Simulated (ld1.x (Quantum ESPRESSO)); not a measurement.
**An RRKJ potential for scandium, from input to tests**

Task: generate the file, and judge it by its errors in other configurations, its logarithmic derivatives, its ghosts and its cutoff.

Program: ld1.x (Quantum ESPRESSO) 7.5. Reference atom: PBE, scalar-relativistic, spherical and spin-unpolarised. All values are calculated.

## Step 1: The design

The settings as typed:

| Quantity | Value |
| --- | --- |
| element | scandium (Sc, Z = 21) |
| type | norm-conserving RRKJ (Kleinman–Bylander form) |
| frozen core | [Ne] 3s2 |
| valence charge | 9 |
| reference configuration | 3p6 3d1 4s0.5 4p0 (charge +1.5) |
| partial waves | 3p (bound): rc 1.08 bohr; 3d (bound): rc 1.38 bohr; 4s (bound): rc 1.78 bohr |
| local potential | the s channel |
| core correction | Bessel-smoothed model core, default radius (core density twice the valence density) |

An earlier all-electron run gives the scale for the radii.

All-electron outer shells of the reference configuration (PBE, scalar-relativistic, ld1.x):

```
shell  level (eV)  outermost node (bohr)  outermost maximum (bohr)
   3s      -66.06                   0.42                      0.92
   3p      -44.63                   0.39                      0.97
   3d      -13.80                      –                      1.08
   4s      -12.74                   1.31                      2.84
   4p       -9.00                   1.46                      3.38
   4f       -2.41                      –                      7.25
```

## Step 2: The generation run

Sc.in reads:

```
 &input
   title='Sc', zed=21., rel=1, dft='PBE', iswitch=3,
   config='[Ar] 3d1 4s0.5 4p0',
   nld=3, rlderiv=1.95, eminld=-5.0, emaxld=5.0, deld=0.02
 /
 &inputp
   pseudotype=2, tm=.false., rho0=0.001, lloc=0,
   nlcc=.true., new_core_ps=.true.,
   file_pseudopw='Sc.UPF', file_wfcaegen='ae.wfc', file_wfcncgen='nc.wfc', file_beta='beta', file_chi='chi'
 /
3
3P  2  1   6.00   0.00  1.08  1.08  0.0
3D  3  2   1.00   0.00  1.38  1.38  0.0
4S  1  0   0.50   0.00  1.78  1.78  0.0
 &test
   configts(1)='3p6 3d1 4s0.5 4p0'
 /
```

Run with:

```bash
$ ld1.x < Sc.in > Sc.out
```

The output, Sc.out (without the banner and most projector matrices):

```text
     Program LD1 v.7.5
     --------------------------- All-electron run ----------------------------

     Sc
     scalar relativistic calculation

     atomic number is 21.00
     dft =PBE   lsd =0 sic =0 latt =0  beta=0.20 tr2=1.0E-14
     Exchange-correlation= PBE
                           (   1   4   3   4   0   0   0)
     mesh =1173 r(mesh) = 100.03074 a.u. xmin = -7.00 dx = 0.01250
     1 Ry =  13.60569312 eV, c = 137.03599908

     n l     nl                  e(Ry)          e(Ha)          e(eV)
     1 0     1S 1( 2.00)      -324.0204      -162.0102     -4408.5222
     2 0     2S 1( 2.00)       -35.6757       -17.8378      -485.3920
     2 1     2P 1( 6.00)       -29.3509       -14.6754      -399.3392
     3 0     3S 1( 2.00)        -4.8553        -2.4276       -66.0595
     3 1     3P 1( 6.00)        -3.2803        -1.6402       -44.6312
     3 2     3D 1( 1.00)        -1.0141        -0.5070       -13.7975
     4 0     4S 1( 0.50)        -0.9362        -0.4681       -12.7375
     4 1     4P 1( 0.00)        -0.6612        -0.3306        -8.9968

     final scf error:  9.7E-15 reached in  23 iterations

     Etot =   -1527.195755 Ry,    -763.597877 Ha,  -20778.556778 eV

     Ekin =    1538.839577 Ry,     769.419788 Ha,   20936.979050 eV
     Encl =   -3612.343727 Ry,   -1806.171863 Ha,  -49148.440201 eV
     Eh   =     623.586068 Ry,     311.793034 Ha,    8484.320671 eV
     Exc  =     -77.277673 Ry,     -38.638836 Ha,   -1051.416299 eV

     normalization and overlap integrals

     s(1S/1S) =  1.000000  <r> =   0.0730  <r2> =    0.0072  r(max) =   0.0476
     s(2S/2S) =  1.000000  <r> =   0.3435  <r2> =    0.1396  r(max) =   0.2845
     s(2P/2P) =  1.000000  <r> =   0.3076  <r2> =    0.1169  r(max) =   0.2329
     s(3S/3S) =  1.000000  <r> =   1.0743  <r2> =    1.3310  r(max) =   0.9213
     s(3P/3P) =  1.000000  <r> =   1.1655  <r2> =    1.5990  r(max) =   0.9685
     s(3D/3D) =  1.000000  <r> =   1.6327  <r2> =    3.4395  r(max) =   1.0838
     s(4S/4S) =  1.000000  <r> =   3.2251  <r2> =   11.7795  r(max) =   2.8377
     s(4P/4P) =  1.000000  <r> =   3.8803  <r2> =   17.0888  r(max) =   3.3803

     ------------------------ End of All-electron run ------------------------

     --------------------- Generating NC pseudopotential ---------------------

      Generating local pot.: lloc=0, matching radius rcloc =   1.7800

      Computing core charge for nlcc:

       r > 0.59 : true rho core
      Core charge pseudized with two Bessel functions
      Integrated core pseudo-charge :   7.02

      Wfc   3P  rcut= 1.084  Estimated cut-off energy=      149.16 Ry
      This function has    0 nodes for 0 < r <    1.084

      Wfc   3D  rcut= 1.392  Estimated cut-off energy=      119.37 Ry
      This function has    0 nodes for 0 < r <    1.392

     ------------------- End of pseudopotential generation -------------------

     [... the all-electron block is printed once more ...]


     Computing logarithmic derivative in   1.93818
     Computing logarithmic derivative in   1.93818
     Computing the partial wave expansion
       no projector for channel:   0
     R is outside the sphere for l=    1 j= 0.00
     R is outside the sphere for l=    2 j= 0.00

     ---------------------- Testing the pseudopotential ----------------------

     Sc
     scalar relativistic calculation

     atomic number is 21.00   valence charge is  9.00
     dft =PBE   lsd =0 sic =0 latt =0  beta=0.20 tr2=1.0E-14
     mesh =1173 r(mesh) = 100.03074 xmin = -7.00 dx = 0.01250

     n l     nl             e AE (Ry)        e PS (Ry)    De AE-PS (Ry)
     2 1     3P   1( 6.00)       -3.28033       -3.28033        0.00000
     3 2     3D   1( 1.00)       -1.01410       -1.01410        0.00000
     1 0     4S   1( 0.50)       -0.93619       -0.93618       -0.00001
     3 1     4P   1( 0.00)       -0.66125       -0.61433       -0.04692  !

     eps = 2.2E-15  iter = 10

     Etot =   -1527.195755 Ry,    -763.597877 Ha,  -20778.556778 eV
     Etotps =   -76.608446 Ry,     -38.304223 Ha,   -1042.311013 eV

     Ekin =      31.404239 Ry,      15.702119 Ha,     427.276437 eV
     Encl =     -19.955956 Ry,      -9.977978 Ha,    -271.514614 eV
     Ehrt =      38.582139 Ry,      19.291070 Ha,     524.936750 eV
     Ecxc =     -28.685386 Ry,     -14.342693 Ha,    -390.284553 eV
     (Ecc =     -18.488988 Ry,      -9.244494 Ha,    -251.555497 eV)
     Epseu=     -97.953483 Ry,     -48.976742 Ha,   -1332.725032 eV

     ---------------------- End of pseudopotential test ----------------------
```

Run time: 3.8 s. Hardware: 1 thread of Intel Xeon Platinum 8259CL at 2.50GHz, shared host. (Generation and the later configuration tests together.)

All-electron and pseudo partial waves u(r) = r·R(r), from the program's wave files:

```
r (bohr)   3d AE   3d PS    4s AE   4s PS
   0.089  0.0191  0.0039  -0.0162  0.1100
   0.178  0.0926  0.0297   0.1558  0.2046
   0.267  0.2002  0.0917   0.1715  0.2706
   0.356  0.3168  0.1921   0.0795  0.3009
   0.445  0.4264  0.3205  -0.0470  0.2962
   0.534  0.5213  0.4582  -0.1626  0.2650
   0.623  0.5992  0.5844  -0.2468  0.2203
   0.712  0.6603  0.6832  -0.2943  0.1746
   0.801  0.7047  0.7474  -0.3068  0.1359
   0.890  0.7340  0.7785  -0.2899  0.1073
   0.979  0.7506  0.7851  -0.2504  0.0890
   1.068  0.7567  0.7772  -0.1947  0.0798
   1.157  0.7544  0.7632  -0.1286  0.0790
   1.246  0.7456  0.7478  -0.0566  0.0868
   1.335  0.7318  0.7319   0.0176  0.1047
   1.424  0.7143  0.7143   0.0913  0.1347
   1.513  0.6941  0.6941   0.1624  0.1783
   1.602  0.6719  0.6719   0.2298  0.2330
   1.691  0.6485  0.6485   0.2923  0.2925
   1.780  0.6243  0.6243   0.3494  0.3494
   1.869  0.5997  0.5997   0.4009  0.4009
   1.958  0.5751  0.5751   0.4467  0.4467
   2.047  0.5506  0.5506   0.4868  0.4868
   2.136  0.5264  0.5264   0.5213  0.5213
   2.225  0.5026  0.5026   0.5505  0.5505
   2.314  0.4793  0.4793   0.5747  0.5747
```

[end of part 1 of 2]
